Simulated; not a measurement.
# PrAgC: what a guessed cell relaxes into, part 2 of 2

Where does this trial cell of PrAgC go when cell and atoms are let free?

DFT PBE, scalar-relativistic, plane waves, PAW; 4f electrons in the core of a trivalent norm-conserving potential. Earlier steps stand in the parts before.

### Step 4. Final relaxation

The end of the coarse run is made exact in the group found at a tolerance of 0.06 Å and reduced to its primitive cell.

Input file input.yaml:

```yaml
crystal:
  lattice:
    - [4.4485671716, 0.0, 0.0]
    - [0.0, 4.4485671716, 0.0]
    - [0.0, 0.0, 4.7129009888]
  atoms:
    - { symbol: Pr, position: [0.5, 0.5, 0.5] }
    - { symbol: Ag, position: [0.0, 0.0, 0.5] }
    - { symbol: C, position: [0.5, 0.5, 0.0] }
basis:
  ecutwfc: 660
kpoints:
  mp_grid: { grid: [10, 10, 10] }
hamiltonian:
  xc: pbe
  pseudopotentials:
    kind: paw
    paw: { Pr: "pseudopotentials/pbe/nc/lanthanide_3plus/Pr.nc.paw" }
scf:
  occupations: { method: gaussian, width: 0.1 }
output:
  forces: true
  stress: true
  eigenvalues: true
relax:
  adjacent_minimum: "off"
  f_tol: 0.01
  max_steps: 80
  cell: { stress_tol: 0.05 }
```

Command:

```bash
> dft run input.yaml --threads 1 --pin off --max-ram 2560MiB --backend cpu --events-out ev --progress --plain --runs-dir out
```

The program printed:

```text
Warning: RAYON_NUM_THREADS=1 ignored (pool sized by the plan → 1); use --threads N
Pr: read from a norm-conserving record beside PAW files; such a site has no one-centre terms, and under a hybrid no exact exchange with its core (scaled_semilocal), whatever hamiltonian.pseudopotentials.frozen_core_exchange says
Engine: dft, aarch64-unknown-linux-gnu
Pseudopotentials: kind: paw
Pseudopotential: Pr, nc, valence charge 11, recommended cutoff 653.07327 eV (normal), <dir>
Pseudopotential: Ag, paw, valence charge 19, recommended cutoff 420 eV (normal), Ag.paw
Pseudopotential: C, paw, valence charge 4, recommended cutoff 420 eV (normal), C.paw
Functional definition: PBE
  parameter kappa = 0.804
  parameter beta = 0.06672455060314922
  exchange = pbe_x(kappa = kappa, mu = beta*pi^2/3)
  correlation = pbe_c(beta = beta)
Crystal: 3 atoms, lattice volume = 93.267 Å³
Basis set: ecut = 660 eV, 3591 PW (Γ), exchange–correlation on 80×80×80 points (8 copies of the dense FFT grid, shifted against one another)
Bands: 21, of which v1, the nominal top of the filled ones, is band 17 counted from 1 (16 counted from 0)
Symmetry: 16 space group operations
Space group: P4/mmm (ITA 123), of the structure as read, at distance tolerance 4.5e-5 Å
k-points: 126 of 1000
Non-local potential: Pr, projectors of the file, l = 0: 2, l = 1: 2, l = 2: 2, l = 3: 1
Non-local potential: Ag, projectors of the file, l = 0: 3, l = 1: 2, l = 2: 2, l = 3: 1
Non-local potential: C, projectors of the file, l = 0: 2, l = 1: 2, l = 2: 1
PAW form: soft (Blöchl's): semilocal exchange-correlation on the pseudo side does not see the compensation charge
PAW one-centre angular grid: Ag, 590 points (default); XC on 64 Gauss nodes
PAW one-centre angular grid: C, 110 points (default); XC on 64 Gauss nodes
Initial density: superposition of atomic densities (chi_scale 0.1, normalization cell, long waves kept (reshape's long-wave potential 0.00 eV rms))
Initial wavefunctions: pseudopotential atomic-orbital guess
Functional: x = pbe(κ = 0.804, μ = 0.2195149727645171), c = pbe(β = 0.06672455060314922)
SCF iter   1: F=—  HF=-8842.136990 eV  |F-HF|=—  |Δ(HF+E_count)|=         —  Δρ=1.22e-1  dr2=3.04e1  ethr=3.10e-3  ⟨swp⟩=4.1  Hψ=9854  notcnv=0
preconditioner: auto → LDOS  [metal: Δε(μ)=0.006 eV  Ē_g=3.930 eV  σ=0.100 eV  W_gap=0.03  n_scr=18 (ndim 8)  ℏωp=16.3 eV  f_vac=0.024  D(μ)=5.69/eV (n_scr^D=56)  β→1.0]
SCF iter   2: F=—  HF=-8840.383084 eV  |F-HF|=—  |Δ(HF+E_count)|=    1.75e0  Δρ=7.43e-2  dr2=4.36e0  ethr=3.10e-3  ⟨swp⟩=3.0  Hψ=6744  notcnv=0
SCF iter   3: F=—  HF=-8839.462909 eV  |F-HF|=—  |Δ(HF+E_count)|=   9.20e-1  Δρ=3.04e-2  dr2=1.37e0  ethr=3.10e-3  ⟨swp⟩=2.0  Hψ=6285  notcnv=0  defer=20
SCF iter   4: F=—  HF=-8839.200622 eV  |F-HF|=—  |Δ(HF+E_count)|=   2.62e-1  Δρ=1.07e-2  dr2=1.69e-1  ethr=3.10e-3  ⟨swp⟩=2.5  Hψ=4714  notcnv=0  defer=19
SCF iter   5: F=—  HF=-8839.165644 eV  |F-HF|=—  |Δ(HF+E_count)|=   3.50e-2  Δρ=5.04e-3  dr2=4.31e-2  ethr=4.96e-4  ⟨swp⟩=2.1  Hψ=3746  notcnv=0  defer=18
SCF iter   6: F=—  HF=-8839.158296 eV  |F-HF|=—  |Δ(HF+E_count)|=   7.35e-3  Δρ=1.68e-3  dr2=5.77e-3  ethr=1.27e-4  ⟨swp⟩=1.7  Hψ=3560  notcnv=0  defer=17
SCF iter   7: F=—  HF=-8839.157239 eV  |F-HF|=—  |Δ(HF+E_count)|=   1.06e-3  Δρ=1.77e-4  dr2=3.28e-5  ethr=1.70e-5  ⟨swp⟩=2.0  Hψ=3781  notcnv=0  defer=18
SCF iter   8: F=—  HF=-8839.157253 eV  |F-HF|=—  |Δ(HF+E_count)|=   1.45e-5  Δρ=1.10e-4  dr2=2.36e-5  ethr=9.64e-8  ⟨swp⟩=2.0  Hψ=4529  notcnv=0  defer=17
SCF iter   9: F=—  HF=-8839.157249 eV  |F-HF|=—  |Δ(HF+E_count)|=   3.73e-6  Δρ=4.48e-5  dr2=4.49e-6  ethr=6.94e-8  ⟨swp⟩=1.4  Hψ=2748  notcnv=0  defer=17
SCF iter  10: F=-8839.157248 eV  HF=-8839.157249 eV  |F-HF|=7.15e-9  |Δ(HF+E_count)|=   9.01e-7  Δρ=3.48e-6  dr2=1.49e-8  ethr=2.94e-10  ⟨swp⟩=5.1  Hψ=12365  notcnv=0
the search or the solves at the SCF's close seem to have found levels that the self-consistency loop had missed (the run counts 3). By its estimate they hold under 1e-12 electrons; where the run keeps them, the occupations were computed again with them
SCF 1 converged in 10 iterations: F = -8839.157248 eV  dr2 = 1.49e-8
relax step   1: F+E_penalty+E_count = -8839.15724850 eV  Δ(F+E_penalty+E_count) = +0.000e0 eV  max|allowed force component| = 9.203e-30 eV/Å  Δτ_max = 0.0000 Å  P = -1.976 GPa  Ω = 93.267 Å³  (10 SCF iters, dr2 threshold 1.00e-7 eV, accepted)
Crystal: 3 atoms, lattice volume = 89.505 Å³
Basis set: ecut = 660 eV, 3407 PW (Γ), exchange–correlation on 80×80×80 points (8 copies of the dense FFT grid, shifted against one another)
Initial density: handed on by an earlier stage of this run
Initial wavefunctions: those handed on with the density
iter 1 solved again at ethr=1.85e-3 eV; its pass at ethr=3.10e-3 eV (dr2=6.29e-1 eV) is discarded
SCF iter   1: F=—  HF=-8839.347854 eV  |F-HF|=—  |Δ(HF+E_count)|=         —  Δρ=1.72e-2  dr2=6.36e-1  ethr=1.85e-3  ⟨swp⟩=1.0  Hψ=15692  notcnv=0
preconditioner: auto → LDOS  [metal: Δε(μ)=0.009 eV  Ē_g=9.019 eV  σ=0.100 eV  W_gap=0.05  n_scr=18 (ndim 8)  ℏωp=19.2 eV  f_vac=0.036  D(μ)=2.80/eV (n_scr^D=18)  β→1.0]
SCF iter   2: F=—  HF=-8839.248650 eV  |F-HF|=—  |Δ(HF+E_count)|=   9.92e-2  Δρ=5.38e-3  dr2=5.50e-2  ethr=1.85e-3  ⟨swp⟩=2.0  Hψ=3394  notcnv=0
SCF iter   3: F=—  HF=-8839.243795 eV  |F-HF|=—  |Δ(HF+E_count)|=   4.86e-3  Δρ=4.08e-3  dr2=1.59e-2  ethr=1.62e-4  ⟨swp⟩=2.0  Hψ=4333  notcnv=0
SCF iter   4: F=—  HF=-8839.240824 eV  |F-HF|=—  |Δ(HF+E_count)|=   2.97e-3  Δρ=1.46e-3  dr2=1.87e-3  ethr=4.67e-5  ⟨swp⟩=2.0  Hψ=4508  notcnv=0
SCF iter   5: F=—  HF=-8839.240394 eV  |F-HF|=—  |Δ(HF+E_count)|=   4.30e-4  Δρ=1.95e-4  dr2=3.97e-5  ethr=5.51e-6  ⟨swp⟩=2.0  Hψ=3359  notcnv=0
SCF iter   6: F=—  HF=-8839.240378 eV  |F-HF|=—  |Δ(HF+E_count)|=   1.64e-5  Δρ=1.50e-5  dr2=3.01e-7  ethr=8.82e-10  ⟨swp⟩=6.2  Hψ=15155  notcnv=0
SCF iter   7: F=-8839.240378 eV  HF=-8839.240378 eV  |F-HF|=2.99e-9  |Δ(HF+E_count)|=   8.71e-8  Δρ=3.04e-6  dr2=9.35e-9  ethr=8.82e-10  ⟨swp⟩=4.2  Hψ=9462  notcnv=0
SCF 2 converged in 7 iterations: F = -8839.240378 eV  dr2 = 9.35e-9
relax step   2: F+E_penalty+E_count = -8839.24037780 eV  Δ(F+E_penalty+E_count) = -8.313e-2 eV  max|allowed force component| = 6.258e-29 eV/Å  Δτ_max = 0.0000 Å  P = +0.965 GPa  Ω = 89.505 Å³  energy of the carried Pulay correction = +6.726e-5 eV  (7 SCF iters, dr2 threshold 3.00e-7 eV, accepted)
Crystal: 3 atoms, lattice volume = 91.390 Å³
Basis set: ecut = 660 eV, 3495 PW (Γ), exchange–correlation on 80×80×80 points (8 copies of the dense FFT grid, shifted against one another)
iter 1 solved again at ethr=9.25e-5 eV; its pass at ethr=3.10e-3 eV (dr2=3.14e-2 eV) is discarded
SCF iter   1: F=—  HF=-8839.252404 eV  |F-HF|=—  |Δ(HF+E_count)|=         —  Δρ=3.66e-3  dr2=3.13e-2  ethr=9.25e-5  ⟨swp⟩=1.0  Hψ=14428  notcnv=0
preconditioner: auto → LDOS  [metal: Δε(μ)=0.003 eV  Ē_g=9.077 eV  σ=0.100 eV  W_gap=0.02  n_scr=18 (ndim 8)  ℏωp=19.0 eV  f_vac=0.059  D(μ)=2.65/eV (n_scr^D=18)  β→1.0]
SCF iter   2: F=—  HF=-8839.247485 eV  |F-HF|=—  |Δ(HF+E_count)|=   4.92e-3  Δρ=2.26e-3  dr2=4.38e-3  ethr=9.19e-5  ⟨swp⟩=2.0  Hψ=3638  notcnv=0
SCF iter   3: F=—  HF=-8839.247167 eV  |F-HF|=—  |Δ(HF+E_count)|=   3.18e-4  Δρ=1.83e-3  dr2=3.14e-3  ethr=1.29e-5  ⟨swp⟩=2.0  Hψ=5616  notcnv=0
SCF iter   4: F=—  HF=-8839.246442 eV  |F-HF|=—  |Δ(HF+E_count)|=   7.25e-4  Δρ=1.93e-4  dr2=4.67e-5  ethr=9.23e-6  ⟨swp⟩=2.1  Hψ=3602  notcnv=0
SCF iter   5: F=—  HF=-8839.246442 eV  |F-HF|=—  |Δ(HF+E_count)|=   7.09e-7  Δρ=3.12e-5  dr2=1.05e-6  ethr=1.37e-7  ⟨swp⟩=2.6  Hψ=4184  notcnv=0
SCF iter   6: F=-8839.246443 eV  HF=-8839.246443 eV  |F-HF|=1.70e-9  |Δ(HF+E_count)|=   5.94e-7  Δρ=4.66e-6  dr2=1.79e-8  ethr=8.82e-10  ⟨swp⟩=7.0  Hψ=12455  notcnv=0
SCF 3 converged in 6 iterations: F = -8839.246443 eV  dr2 = 1.79e-8
relax step   3: F+E_penalty+E_count = -8839.24644304 eV  Δ(F+E_penalty+E_count) = -6.065e-3 eV  max|allowed force component| = 2.104e-30 eV/Å  Δτ_max = 0.0000 Å  P = -0.015 GPa  Ω = 91.390 Å³  energy of the carried Pulay correction = +3.385e-5 eV  (6 SCF iters, dr2 threshold 3.00e-7 eV, accepted)
Crystal: 3 atoms, lattice volume = 91.652 Å³
Basis set: ecut = 660 eV, 3567 PW (Γ), exchange–correlation on 80×80×80 points (8 copies of the dense FFT grid, shifted against one another)
iter 1 solved again at ethr=3.21e-6 eV; its pass at ethr=3.10e-3 eV (dr2=1.09e-3 eV) is discarded
SCF iter   1: F=—  HF=-8839.247079 eV  |F-HF|=—  |Δ(HF+E_count)|=         —  Δρ=7.87e-4  dr2=1.18e-3  ethr=3.21e-6  ⟨swp⟩=2.2  Hψ=14587  notcnv=0
preconditioner: auto → LDOS  [metal: Δε(μ)=0.020 eV  Ē_g=9.041 eV  σ=0.100 eV  W_gap=0.11  n_scr=18 (ndim 8)  ℏωp=19.0 eV  f_vac=0.054  D(μ)=2.99/eV (n_scr^D=26)  β→1.0]
SCF iter   2: F=—  HF=-8839.246939 eV  |F-HF|=—  |Δ(HF+E_count)|=   1.39e-4  Δρ=5.86e-4  dr2=3.48e-4  ethr=3.21e-6  ⟨swp⟩=2.0  Hψ=3747  notcnv=0
SCF iter   3: F=—  HF=-8839.246890 eV  |F-HF|=—  |Δ(HF+E_count)|=   4.96e-5  Δρ=3.15e-4  dr2=9.95e-5  ethr=1.02e-6  ⟨swp⟩=2.0  Hψ=4564  notcnv=0
SCF iter   4: F=—  HF=-8839.246861 eV  |F-HF|=—  |Δ(HF+E_count)|=   2.89e-5  Δρ=7.50e-5  dr2=8.54e-6  ethr=2.93e-7  ⟨swp⟩=2.0  Hψ=3285  notcnv=0
SCF iter   5: F=-8839.246859 eV  HF=-8839.246859 eV  |F-HF|=1.14e-7  |Δ(HF+E_count)|=   1.48e-6  Δρ=9.92e-6  dr2=1.68e-7  ethr=8.28e-10  ⟨swp⟩=4.1  Hψ=12408  notcnv=0
the search or the solves at the SCF's close seem to have found levels that the self-consistency loop had missed (the run counts 1). By its estimate they hold under 1e-12 electrons; where the run keeps them, the occupations were computed again with them
SCF 4 converged in 5 iterations: F = -8839.246859 eV  dr2 = 1.68e-7
relax step   4: F+E_penalty+E_count = -8839.24685932 eV  Δ(F+E_penalty+E_count) = -4.163e-4 eV  max|allowed force component| = 5.259e-30 eV/Å  Δτ_max = 0.0000 Å  P = +0.008 GPa  Ω = 91.652 Å³  energy of the carried Pulay correction = +2.939e-5 eV  (5 SCF iters, dr2 threshold 2.82e-7 eV, accepted)
Initial wavefunctions: pseudopotential atomic-orbital guess (no wavefunctions were taken with the density)
iter 1 solved again at ethr=1.00e-7 eV; its pass at ethr=3.10e-3 eV (dr2=3.40e-5 eV) is discarded
SCF iter   1: F=—  HF=-8839.246795 eV  |F-HF|=—  |Δ(HF+E_count)|=         —  Δρ=3.84e-5  dr2=2.18e-7  ethr=1.00e-7  ⟨swp⟩=4.0  Hψ=18552  notcnv=0
preconditioner: auto → LDOS  [metal: Δε(μ)=0.019 eV  Ē_g=9.038 eV  σ=0.100 eV  W_gap=0.11  n_scr=18 (ndim 8)  ℏωp=19.0 eV  f_vac=0.054  D(μ)=2.96/eV (n_scr^D=26)  β→1.0]
SCF iter   2: F=—  HF=-8839.246826 eV  |F-HF|=—  |Δ(HF+E_count)|=   3.18e-5  Δρ=9.89e-6  dr2=9.31e-8  ethr=6.41e-10  ⟨swp⟩=2.0  Hψ=4677  notcnv=0
SCF iter   3: F=—  HF=-8839.246826 eV  |F-HF|=—  |Δ(HF+E_count)|=   6.47e-8  Δρ=6.66e-6  dr2=3.63e-8  ethr=2.74e-10  ⟨swp⟩=2.0  Hψ=4655  notcnv=0
SCF iter   4: F=—  HF=-8839.246826 eV  |F-HF|=—  |Δ(HF+E_count)|=   1.29e-8  Δρ=2.68e-6  dr2=5.99e-9  ethr=1.07e-10  ⟨swp⟩=2.0  Hψ=3272  notcnv=0
SCF iter   5: F=—  HF=-8839.246826 eV  |F-HF|=—  |Δ(HF+E_count)|=   3.08e-8  Δρ=5.61e-7  dr2=2.53e-10  ethr=1.76e-11  ⟨swp⟩=2.0  Hψ=3553  notcnv=0
SCF iter   6: F=-8839.246826 eV  HF=-8839.246826 eV  |F-HF|=1.64e-11  |Δ(HF+E_count)|=   1.71e-9  Δρ=5.36e-8  dr2=2.56e-12  ethr=1.00e-12  ⟨swp⟩=5.2  Hψ=14228  notcnv=0
SCF 5 converged in 6 iterations: F = -8839.246826 eV  dr2 = 2.56e-12
relax step   5: F+E_penalty+E_count = -8839.24682647 eV  Δ(F+E_penalty+E_count) = +3.285e-5 eV  max|allowed force component| = 5.654e-30 eV/Å  Δτ_max = 0.0000 Å  P = +0.008 GPa  Ω = 91.652 Å³  stress off target by 4.17e-2 GPa  SCF on the basis re-selected at this cell (its energy is not comparable with the rows above)  (6 SCF iters)
basis re-selected at this cell: Δ(F+E_penalty+E_count) = +3.285e-5 eV, ΔP = +0.001 GPa vs the last step (what re-selecting the basis moved, of the pressure what is left beyond the Pulay correction that the steps carried, after the strain that the cell walked since its last selection, with what the two solves' SCF thresholds leave and, on support functions, any second-order correction that the steps lacked; it is no measure of the basis error at this ecutwfc). This SCF's stress stands 4.17e-2 GPa from its target on what of the cell is left free (relax.cell.stress_tol is 5.00e-2 GPa) and its largest allowed force component is 5.65e-30 eV/Å (relax.f_tol is 1.00e-2 eV/Å): within both
SCF converged after 6 iterations
Free energy (F): -8839.246826 eV
Harris-Foulkes:  -8839.246826 eV  (|F-HF|=1.64e-11)
Internal energy: -8839.232026 eV  (E = F + TS)
E sigma→0 (E₀):  -8839.239426 eV
Entropy (-TS):   -0.014801 eV (-4.934 meV/atom)
Fermi energy:    6.001102 eV
--- Per-component energies (eV) ---
  E_band       = -544.608493
  E_kinetic    = 842.170507
  E_local      = -4399.018344  (includes V_loc(G=0)·N_el)
  E_nonlocal   = 171.416279
  E_hartree    = 1861.603806
  E_xc         = -462.130421
  E_vxc        = -463.007790  (∫ρ·V_xc dr)
  E_paw        = -4001.241194  (= ΣΔE_a)
  E_vpaw       = -419.376687  (= ΣTr[D̂ρ^β])
  E_aug_tail   = -0.000003  (compensation charges beyond the density's cutoff)
  E_ewald      = -2852.032655
  E_smearing   = -0.014801  (= −TS)
  E_closure    = 0.000000  (closes the sum)
  Σ components = -8839.246826   (vs F -8839.246826, Δ=0.00e0)
--- Forces (eV/Å), atoms counted from 1 ---
  atom   1  Pr     0.00000000     0.00000000     0.00000000
  atom   2  Ag    -0.00000000    -0.00000000     0.00000000
  atom   3  C      0.00000000     0.00000000     0.00000000
  max |Σ_I F_I| component: 1.14e-29 eV/Å
--- Stress (GPa, compression-positive) ---
        0.033278       0.000000       0.000000
        0.000000       0.033278       0.000000
        0.000000       0.000000      -0.041702
  P = ⅓ Tr σ = 0.0083 GPa (0.083 kbar)
--- Band table (eV; the first three rows and the last of 126) ---
  k-point 0: bands = ["-85.2703", "-48.8441", "-48.8441", "-48.5822", "-29.7434", "-11.9253", "-11.7529", "-11.7529", "-2.8470", "1.8290", "1.8314", "2.1310", "2.5044", "2.5044", "3.5856", "6.6367", "6.6367", "7.8648", "8.3704", "9.6041", "9.6041"]
  k-point 1: bands = ["-85.2703", "-48.8441", "-48.8441", "-48.5823", "-29.7430", "-11.9546", "-11.7513", "-11.7513", "-2.6841", "1.8296", "1.8333", "2.1330", "2.4972", "2.4972", "3.6354", "6.4381", "6.4381", "7.8646", "7.8855", "9.9249", "9.9249"]
  k-point 2: bands = ["-85.2703", "-48.8441", "-48.8441", "-48.5823", "-29.7419", "-12.0295", "-11.7471", "-11.7471", "-2.2214", "1.8314", "1.8383", "2.1383", "2.4779", "2.4779", "3.7747", "6.0357", "6.0357", "6.6868", "7.9418", "10.1427", "10.2259"]
  k-point 125: bands = ["-85.2703", "-48.8443", "-48.8443", "-48.5823", "-29.7320", "-12.1928", "-11.8185", "-11.8185", "-0.3192", "1.9262", "2.2584", "2.2584", "2.2952", "2.4111", "3.7033", "4.8861", "4.8861", "5.0984", "9.0331", "9.0331", "9.6888"]
--- Relaxed structure (4 steps of the walk, 4 accepted, 1 SCFs on fresh bases) ---
  F+E_penalty+E_count = -8839.24682647 eV   max|allowed force component| = 5.654e-30 eV/Å   (the final SCF, on the basis selected at the relaxed cell)
  cell:  # Å, volume = 91.6521 Å³
    - [4.503025648400433, -5.667684751913905e-34, 0.0]
    - [-5.667684751913905e-34, 4.503025648400433, 0.0]
    - [0.0, 0.0, 4.519951258547703]
  atoms:
    - { symbol: Pr, position: [0.5, 0.5, 0.5] }
    - { symbol: Ag, position: [3.241357680769955e-36, -3.100429085953869e-37, 0.5] }
    - { symbol: C, position: [0.5, 0.5, 0.0] }
```

Wall time 2.3 min (1 thread of Arm Neoverse V1, shared host); peak memory 0.64 GiB.

Relaxation path:

```
step  E - E(step 1) (eV/cell)  largest force component (eV/Å)  pressure (GPa)  volume (Å³)
   1                   0.0000                          0.0000           -1.98        93.27
   2                  -0.0831                          0.0000            0.97        89.50
   3                  -0.0892                          0.0000           -0.02        91.39
   4                  -0.0896                          0.0000            0.01        91.65
   5                  -0.0896                          0.0000            0.01        91.65
```

Step 1 is the start. Step 5 repeats the geometry before it on a plane-wave basis chosen anew for that cell, so its energy need not be comparable with the rows above.

|  | before | after | change |
| --- | --- | --- | --- |
| a (Å) | 4.449 | 4.503 | +1.2 % |
| b (Å) | 4.449 | 4.503 | +1.2 % |
| c (Å) | 4.713 | 4.520 | -4.1 % |
| volume (Å³/atom) | 31.09 | 30.55 | -1.7 % |
| shortest distance (Å) | 2.356 | 2.260 | -4.1 % |
| space group (0.01 Å) | P4/mmm | P4/mmm | same |

Forces and stress were held to the start's 16 operations: a distortion of lower symmetry was not tested.

### Step 5. Summary of results

This closing draws on all 2 parts. Changes of volume or cell count from the first structure of part 1.

```
                              quantity                                                                      value
symmetry at the end (tolerance 0.05 Å)                                               space group P4/mmm (No. 123)
                     conventional cell  a = 4.503 Å, b = 4.503 Å, c = 4.520 Å, α = 90.00°, β = 90.00°, γ = 90.00°
                                volume                                                              30.55 Å³/atom
              energy over the elements                                                              +1.61 eV/atom
                       gap on the mesh                                                               none (metal)
```

In words: The space group P4/mmm (No. 123) is kept, and the volume per atom grows by 48.0 % from the first guess. The formation energy is positive, so the separate elements lie lower. No finished test with a distortion of lower symmetry is shown, so the end may be a saddle point. The runs treat Pr without spin-orbit coupling. The lanthanide's 4f electrons sit in the core of its potential, so it is trivalent by construction and shows no f bands or moments.

